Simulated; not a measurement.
# Cd3Te3HCl: the cost of one run

Computed with an electronic-structure code (DFT PBE+D3(BJ), scalar-relativistic, plane waves, PAW, unless a step's input says otherwise).

The COD entry's cell or inner coordinates are ideal or old and differ from later refinements, so a difference from it is no clean test against experiment.

2 further runs of the same task are left out: 2 set aside as unsound or not needed.

## Step 1: The structure to begin with

It takes space group Pm (No. 6, monoclinic). The conventional cell has a = 6.517 Å, b = 4.608 Å, c = 20.608 Å, α = 90.00°, β = 90.00°, γ = 90.00°. Cd (site symmetry m) is surrounded by 3 Te at 2.82 to 2.87 Å. Around Te (site symmetry m) lie 3 Cd at 2.82 to 2.83 Å. Cd (site symmetry m) is surrounded by 4 Te at 2.79 to 2.88 Å. Te (site symmetry m) has 4 Cd at 2.80 to 2.88 Å in its first shell of neighbours. Around Cd (site symmetry m) lie 3 Te at 2.80 Å. Te (site symmetry m) has 3 Cd at 2.79 to 2.80 Å in its first shell of neighbours.

Structure file:

```
CELL_PARAMETERS angstrom
9.21587 0.00000 0.00000
0.00000 6.51660 0.00000
0.00000 0.00000 20.60793
ATOMIC_POSITIONS crystal
Cd 0.25000 0.50000 0.38820
Cd 0.75000 0.50000 0.38820
Te 0.50000 0.25000 0.38820
Te 0.00000 0.25000 0.38820
Cd 0.50000 0.05588 0.51114
Cd 0.00000 0.05588 0.51114
Te 0.75000 0.80030 0.48975
Te 0.25000 0.80030 0.48975
Cd 0.75000 0.47748 0.57935
Cd 0.25000 0.47748 0.57935
Te 0.00000 0.28288 0.62620
Te 0.50000 0.28288 0.62620
```

Planes are indexed in the bulk's conventional cell (F-43m (No. 216)), a = 6.517 Å, b = 6.517 Å, c = 6.517 Å, α = 90.00°, β = 90.00°, γ = 90.00°.

It is a (110) slab, 4.6 Å thick as cut, with 16 Å of vacuum, in a 2×1 surface cell; its outer planes are CdTe (top) and CdTe (bottom). An earlier relaxation, lower half held, gave -91412.4756 eV, gap on the mesh 1.17 eV, ionisation potential 5.23 eV (top face), 4.86 eV (bottom face), electron affinity 4.05 eV (top face), 3.69 eV (bottom face), dipole along +c -0.120 e·Å per cell.

## Step 2: HCl, upright, over a bridge (Cd-Cd) site

Contents of input.yaml:

```yaml
crystal:
  lattice:
    - [9.2158675326, 0.0, 0.0]
    - [0.0, 6.5166024268, 0.0]
    - [0.0, 0.0, 23.8907337663]
  atoms:
    - { symbol: Cd, position: [0.25, 0.5, 0.3348578607] }
    - { symbol: Cd, position: [0.75, 0.5, 0.3348578607] }
    - { symbol: Te, position: [0.5, 0.25, 0.3348578607] }
    - { symbol: Te, position: [0.0, 0.25, 0.3348578607] }
    - { symbol: Cd, position: [0.5, 0.0558755921, 0.4409070673] }
    - { symbol: Cd, position: [0.0, 0.0558755921, 0.4409070673] }
    - { symbol: Te, position: [0.75, 0.8003003188, 0.4224573239] }
    - { symbol: Te, position: [0.25, 0.8003003188, 0.4224573239] }
    - { symbol: Cd, position: [0.75, 0.4774788157, 0.4997424573] }
    - { symbol: Cd, position: [0.25, 0.4774788157, 0.4997424573] }
    - { symbol: Te, position: [0.0, 0.2828785677, 0.5401502696] }
    - { symbol: Te, position: [0.5, 0.2828785677, 0.5401502696] }
    - { symbol: Cl, position: [0.0, 0.4774788157, 0.6632105334] }
    - { symbol: H, position: [0.0, 0.4774788157, 0.7169049914] }
    - { symbol: Cl, position: [0.5, 0.9774788157, 0.6456304957] }
    - { symbol: H, position: [0.5, 0.9774788157, 0.6993249537] }
basis:
  ecutwfc: 420
kpoints:
  mp_grid: { grid: [2, 3, 1] }
hamiltonian:
  xc: pbe
  dispersion: d3bj
scf:
  occupations: { method: gaussian, width: 0.05 }
output:
  forces: true
  eigenvalues: true
  write_density: true
  write_potential: true
  elf: true
  volumetric_format: npy
relax:
  adjacent_minimum: "off"
  f_tol: 0.04
  max_steps: 100
  constraints: [{ sites: [0, 1, 2, 3] }]
efield:
  axis: 3
  dipole_correction: true
  ramp_width: 0.04
```

Started as:

```console
$ dft run input.yaml --threads 4 --pin off --max-ram 10240MiB --backend cpu --events-out ev --progress --plain --runs-dir out
```

**Question.** How long does this run take on 4 threads of Arm Neoverse V1, shared host, and how much memory does it need?

About 27 min, with a peak of 3 GiB.
